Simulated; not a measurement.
# F3H3O3W: molecular dynamics

Aim: follow the molecule's vibrations and see whether its bonds hold. The start is relaxed first. Runs: 150 steps of 0.25 fs under a Langevin thermostat at 500 K; 40 steps of 2 fs under a Nosé-Hoover thermostat at 2000 K.

Program: an electronic-structure code. Level of theory: RKS PBE/def2-SVP. These are calculated values, not measurements.

## 1. The system as given

Bond lengths: W1–F2 1.850 Å, W1–F3 1.850 Å, W1–O4 1.940 Å, O4–H5 1.010 Å, W1–F6 1.850 Å, W1–O7 1.940 Å, O7–H8 1.010 Å, W1–O9 1.940 Å, O9–H10 1.010 Å. Angles (14 of 18 angles, heavy atoms first): F2–W1–F3 90.0°, F2–W1–O4 90.0°, F2–W1–F6 90.0°, F2–W1–O7 90.0°, F2–W1–O9 180.0°, F3–W1–O4 90.0°, F3–W1–F6 180.0°, F3–W1–O7 90.0°, F3–W1–O9 90.0°, O4–W1–F6 90.0°, O4–W1–O7 180.0°, O4–W1–O9 90.0°, F6–W1–O7 90.0°, F6–W1–O9 90.0°.

Coordinates:

```xyz
10

W     0.0000    0.0000    0.0000
F     0.0000    0.0000    1.8500
F     1.8500    0.0000    0.0000
O     0.0000    1.9400    0.0000
H    -0.6343    2.2771   -0.7100
F    -1.8500    0.0000    0.0000
O     0.0000   -1.9400    0.0000
H     0.3816   -2.2771    0.8723
O     0.0000    0.0000   -1.9400
H     0.5278    0.7924   -2.2771
```

## 2. Relaxing the start

File input.yaml:

```yaml
crystal:
  periodic: [false, false, false]
  atoms:
    - { symbol: W, position_ang: [0.0, 0.0, 0.0] }
    - { symbol: F, position_ang: [0.0, 0.0, 1.85] }
    - { symbol: F, position_ang: [1.85, 0.0, 0.0] }
    - { symbol: O, position_ang: [0.0, 1.94, 0.0] }
    - { symbol: H, position_ang: [-0.6343, 2.2771, -0.71] }
    - { symbol: F, position_ang: [-1.85, 0.0, 0.0] }
    - { symbol: O, position_ang: [0.0, -1.94, 0.0] }
    - { symbol: H, position_ang: [0.3816, -2.2771, 0.8723] }
    - { symbol: O, position_ang: [0.0, 0.0, -1.94] }
    - { symbol: H, position_ang: [0.5278, 0.7924, -2.2771] }
basis:
  gaussian: { orbitals: def2-SVP }
hamiltonian:
  xc: pbe
relax:
  f_tol: 0.02
  max_steps: 40
output:
  orbitals: {}
```

Command:

```sh
$ dft run input.yaml --threads 2 --pin off --max-ram 3072MiB --backend cpu --events-out ev --progress --plain --runs-dir out
```

Output, cut to the lines that bear on the results:

```text
Warning: RAYON_NUM_THREADS=2 ignored (pool sized by the plan → 2); use --threads N
[...]
Functional definition: PBE
[...]
1354 factors; their error is unknown
[...]
mean field -16148.96531017 eV, -593.4635289870 hartree, gradient 3.2e-5 eV, S^2 0.000000; 0 other end points of the search recorded, 0 dependent functions left out
[...]
reference -16148.96538272 eV, -593.4635316530 hartree; 34, 34 occupied and 97, 97 virtual orbitals, 1354 factors
relax step   1: F+E_penalty+E_count = -16148.96531017 eV  Δ(F+E_penalty+E_count) = +0.000e0 eV  max|allowed force component| = 2.138e0 eV/Å  Δτ_max = 0.0000 Å  (34 SCF iters, accepted)
[...]
relax step   3: F+E_penalty+E_count = -16149.37558326 eV  Δ(F+E_penalty+E_count) = -1.270e-1 eV  max|allowed force component| = 1.645e0 eV/Å  Δτ_max = 0.1935 Å  (36 SCF iters, accepted)
[...]
relax step   5: F+E_penalty+E_count = -16149.64261808 eV  Δ(F+E_penalty+E_count) = -1.524e-1 eV  max|allowed force component| = 4.848e-1 eV/Å  Δτ_max = 0.2000 Å  (37 SCF iters, accepted)
[...]
relax step   7: F+E_penalty+E_count = -16149.71156767 eV  Δ(F+E_penalty+E_count) = -1.980e-2 eV  max|allowed force component| = 4.519e-1 eV/Å  Δτ_max = 0.2000 Å  (37 SCF iters, accepted)
[...]
relax step   9: F+E_penalty+E_count = -16149.75109719 eV  Δ(F+E_penalty+E_count) = -1.172e-2 eV  max|allowed force component| = 1.811e-1 eV/Å  Δτ_max = 0.1008 Å  (36 SCF iters, accepted)
[...]
relax step  10: F+E_penalty+E_count = -16149.74255886 eV  Δ(F+E_penalty+E_count) = +8.538e-3 eV  max|allowed force component| = 8.146e-1 eV/Å  Δτ_max = 0.1312 Å  (30 SCF iters, rejected (line search))
[...]
relax step  11: F+E_penalty+E_count = -16149.75863117 eV  Δ(F+E_penalty+E_count) = -7.534e-3 eV  max|allowed force component| = 1.354e-1 eV/Å  Δτ_max = 0.0640 Å  (30 SCF iters, accepted)
[...]
1354 factors; their error is unknown
mean field -16149.76821134 eV, -593.4930350607 hartree, gradient 8.1e-6 eV, S^2 0.000000; 0 other end points of the search recorded, 0 dependent functions left out
[...]
reference -16149.76828352 eV, -593.4930377134 hartree; 34, 34 occupied and 97, 97 virtual orbitals, 1354 factors
```

## 3. The output, continued: start relaxed

The log, continued, cut to the lines that bear on the results:

```text
relax step  12: F+E_penalty+E_count = -16149.76821134 eV  Δ(F+E_penalty+E_count) = -9.580e-3 eV  max|allowed force component| = 2.924e-1 eV/Å  Δτ_max = 0.0981 Å  (31 SCF iters, accepted)
[...]
relax step  14: F+E_penalty+E_count = -16149.77713151 eV  Δ(F+E_penalty+E_count) = -8.920e-3 eV  max|allowed force component| = 3.198e-1 eV/Å  Δτ_max = 0.0712 Å  (32 SCF iters, accepted)
[...]
relax step  16: F+E_penalty+E_count = -16149.79264431 eV  Δ(F+E_penalty+E_count) = -5.655e-3 eV  max|allowed force component| = 3.769e-1 eV/Å  Δτ_max = 0.1120 Å  (31 SCF iters, accepted)
[...]
relax step  18: F+E_penalty+E_count = -16149.79791878 eV  Δ(F+E_penalty+E_count) = -2.342e-3 eV  max|allowed force component| = 7.513e-2 eV/Å  Δτ_max = 0.0518 Å  (30 SCF iters, accepted)
[...]
Atom 0 at    -0.077061     0.063449    -0.249285 Å, force    -0.002949    -0.000481    -0.009038 eV/Å
Atom 1 at    -0.084355     0.187403     1.667728 Å, force    -0.000082     0.000535     0.007350 eV/Å
Atom 2 at     1.804986     0.305639    -0.167032 Å, force     0.004268     0.000734    -0.000959 eV/Å
Atom 3 at    -0.346684     1.932662    -0.103434 Å, force     0.000422    -0.007493    -0.005103 eV/Å
Atom 4 at    -0.427671     2.412778     0.742050 Å, force    -0.001351     0.003125     0.006560 eV/Å
Atom 5 at    -1.933411    -0.183783    -0.447958 Å, force     0.001856     0.000856     0.000121 eV/Å
Atom 6 at     0.120888    -1.780053     0.137686 Å, force     0.000300     0.005423    -0.003603 eV/Å
Atom 7 at     0.148646    -2.154117     1.038421 Å, force    -0.001331    -0.001832     0.003864 eV/Å
Atom 8 at     0.154292    -0.026602    -2.109533 Å, force     0.000117    -0.000118    -0.002435 eV/Å
Atom 9 at     0.915471     0.035024    -2.713444 Å, force    -0.001249    -0.000748     0.003244 eV/Å
Dipole moment:     0.197124     0.022872    -0.047669 e Å
```

Wall time 89 s (2 threads of Arm Neoverse V1, shared host); peak memory 0.18 GiB.

Step by step:

```tsv
step	energy from step 1 (eV)	largest force component (eV/Å)
1	0.0000	2.1382
2	-0.2832	1.3114
3	-0.4103	1.6446
4	-0.5249	1.7212
5	-0.6773	0.4848
6	-0.7265	0.4557
7	-0.7463	0.4519
8	-0.7741	0.3439
9	-0.7858	0.1811
10x	-0.7772	0.8146
11	-0.7933	0.1354
12	-0.8029	0.2924
13x	-0.8013	0.8340
14	-0.8118	0.3198
15	-0.8217	0.1436
16	-0.8273	0.3769
17	-0.8303	0.1356
18	-0.8326	0.0751
19	-0.8335	0.0953
20	-0.8337	0.0090
```

Step 1 is the start. 2 steps were tried and not accepted (10, 13; marked x where the table lists them).

After: Bond lengths: W1–F2 1.921 Å, W1–F3 1.899 Å, W1–O4 1.894 Å, O4–H5 0.976 Å, W1–F6 1.883 Å, W1–O7 1.894 Å, O7–H8 0.976 Å, W1–O9 1.877 Å, O9–H10 0.974 Å. Angles (14 of 18 angles, heavy atoms first): F2–W1–F3 87.3°, F2–W1–O4 81.9°, F2–W1–F6 96.3°, F2–W1–O7 81.9°, F2–W1–O9 173.1°, F3–W1–O4 90.7°, F3–W1–F6 176.4°, F3–W1–O7 90.7°, F3–W1–O9 85.8°, O4–W1–F6 89.8°, O4–W1–O7 163.7°, O4–W1–O9 98.1°, F6–W1–O7 89.8°, F6–W1–O9 90.6°.

## 4. Run 1

150 steps of 0.25 fs under a Langevin thermostat at 500 K, from the relaxed start.

File input.yaml:

```yaml
crystal:
  periodic: [false, false, false]
  atoms:
    - { symbol: W, position_ang: [-0.077061, 0.063449, -0.249285] }
    - { symbol: F, position_ang: [-0.084355, 0.187403, 1.667728] }
    - { symbol: F, position_ang: [1.804986, 0.305639, -0.167032] }
    - { symbol: O, position_ang: [-0.346684, 1.932662, -0.103434] }
    - { symbol: H, position_ang: [-0.427671, 2.412778, 0.74205] }
    - { symbol: F, position_ang: [-1.933411, -0.183783, -0.447958] }
    - { symbol: O, position_ang: [0.120888, -1.780053, 0.137686] }
    - { symbol: H, position_ang: [0.148646, -2.154117, 1.038421] }
    - { symbol: O, position_ang: [0.154292, -0.026602, -2.109533] }
    - { symbol: H, position_ang: [0.915471, 0.035024, -2.713444] }
basis:
  gaussian: { orbitals: def2-SVP }
hamiltonian:
  xc: pbe
md:
  timestep: 0.25
  n_steps: 150
  ensemble: nvt_langevin
  temperature: 500.0
  initial_velocities: maxwell_boltzmann
  seed: 537850
  friction: 0.02
```

Command:

```sh
$ dft run input.yaml --threads 2 --pin off --max-ram 3072MiB --backend cpu --events-out ev --progress --plain --runs-dir out
```

Output, cut to the lines that bear on the results:

```text
Warning: RAYON_NUM_THREADS=2 ignored (pool sized by the plan → 2); use --threads N
[...]
[... 1 set-up line as earlier in the session ...]
[...]
1354 factors; their error is unknown
[...]
mean field -16149.79897589 eV, -593.4941656370 hartree, gradient 4.4e-5 eV, S^2 0.000000; 0 other end points of the search recorded, 0 dependent functions left out
[...]
reference -16149.79904836 eV, -593.4941683003 hartree; 34, 34 occupied and 97, 97 virtual orbitals, 1354 factors
md step     0: t =     0.00 fs  T =   450.0 K  F+E_penalty+E_count = -16149.79897589 eV  E_kin = 0.581670 eV  (32 SCF iters)
[...]
md step    18: t =     4.50 fs  T =   422.0 K  F+E_penalty+E_count = -16149.70424325 eV  E_kin = 0.545495 eV  (33 SCF iters)
[...]
md step    36: t =     9.00 fs  T =   328.2 K  F+E_penalty+E_count = -16149.59950672 eV  E_kin = 0.424248 eV  (33 SCF iters)
[...]
md step    54: t =    13.50 fs  T =   316.6 K  F+E_penalty+E_count = -16149.49287119 eV  E_kin = 0.409198 eV  (33 SCF iters)
[...]
md step    72: t =    18.00 fs  T =   334.4 K  F+E_penalty+E_count = -16149.50200180 eV  E_kin = 0.432263 eV  (34 SCF iters)
md step    73: t =    18.25 fs  T =   344.9 K  F+E_penalty+E_count = -16149.51320884 eV  E_kin = 0.445813 eV  (33 SCF iters)
md step    74: t =    18.50 fs  T =   336.3 K  F+E_penalty+E_count = -16149.51835251 eV  E_kin = 0.434664 eV  (33 SCF iters)
```

## 5. The log goes on: dynamics from the start

Output, continued, cut to the lines that bear on the results:

```text
md step    75: t =    18.75 fs  T =   318.9 K  F+E_penalty+E_count = -16149.51683637 eV  E_kin = 0.412218 eV  (34 SCF iters)
[...]
md step    94: t =    23.50 fs  T =   389.0 K  F+E_penalty+E_count = -16149.50859367 eV  E_kin = 0.502829 eV  (34 SCF iters)
[...]
md step   113: t =    28.25 fs  T =   324.1 K  F+E_penalty+E_count = -16149.49864889 eV  E_kin = 0.418986 eV  (33 SCF iters)
[...]
md step   132: t =    33.00 fs  T =   399.3 K  F+E_penalty+E_count = -16149.47219052 eV  E_kin = 0.516082 eV  (32 SCF iters)
[...]
md step   149: t =    37.25 fs  T =   435.6 K  F+E_penalty+E_count = -16149.42446905 eV  E_kin = 0.563088 eV  (33 SCF iters)
[...]
md step   150: t =    37.50 fs  T =   409.0 K  F+E_penalty+E_count = -16149.38900173 eV  E_kin = 0.528668 eV  (34 SCF iters)
Total energy: -16149.38907409 eV, -593.4791020236 hartree
Atom 0 at    -0.138457     0.027009    -0.219792 Å, force    -0.347852     0.073778    -1.958907 eV/Å
Atom 1 at    -0.038767     0.210483     1.633995 Å, force    -0.300553    -0.171369     1.069865 eV/Å
Atom 2 at     1.750780     0.357883    -0.040930 Å, force    -0.439362    -0.185109    -0.274037 eV/Å
Atom 3 at    -0.508848     1.912466    -0.133749 Å, force    -0.163045    -1.336473    -1.284306 eV/Å
Atom 4 at    -0.277857     2.321222     0.689500 Å, force     0.190179     0.893758     1.354939 eV/Å
Atom 5 at    -2.006980    -0.389519    -0.472877 Å, force     1.055518     0.597297     0.279582 eV/Å
Atom 6 at     0.104038    -1.825184    -0.004614 Å, force     0.800257    -1.864538     1.262010 eV/Å
Atom 7 at     0.339330    -2.659418     0.545255 Å, force    -0.549785     2.012674    -1.100251 eV/Å
Atom 8 at     0.181432     0.058195    -2.084224 Å, force     0.986781    -0.345410    -0.642493 eV/Å
Atom 9 at     0.922836    -0.068491    -2.762717 Å, force    -1.232138     0.325392     1.293598 eV/Å
Dipole moment:     0.359245    -0.334473    -0.093737 e Å
```

Wall time 9.8 min (2 threads of Arm Neoverse V1, shared host); peak memory 0.19 GiB.

## 6. What the atoms did

The trajectory, every 11 steps (energies from step 0):

```tsv
time (fs)	T (K)	potential energy change (meV/atom)
0.0	450	0.0
2.8	382	13.6
5.5	450	9.9
8.2	352	19.7
11.0	253	32.9
13.8	346	29.4
16.5	298	39.0
19.2	316	29.9
22.0	331	31.2
24.8	320	37.2
27.5	402	24.8
30.2	306	39.3
33.0	399	32.7
35.8	452	30.1
37.5	409	41.0
```

time (fs), T (K) and a bar:
```
      0.0        450 ##############################
      1.8        378 ####################
      3.2        412 ########################
      5.0        418 #########################
      6.5        363 ##################
      8.2        352 ################
      9.8        323 ############
     11.5        234 
     13.0        274 #####
     14.8        354 ################
     16.2        300 #########
     18.0        334 ##############
     19.5        303 #########
     21.2        271 #####
     22.8        345 ###############
     24.5        304 ##########
     26.0        347 ###############
     27.8        381 ####################
     29.2        303 #########
     31.0        376 ###################
     32.5        452 ##############################
     34.2        321 ############
     35.8        452 ##############################
     37.5        409 ########################
```

[end of part 1 of 2]
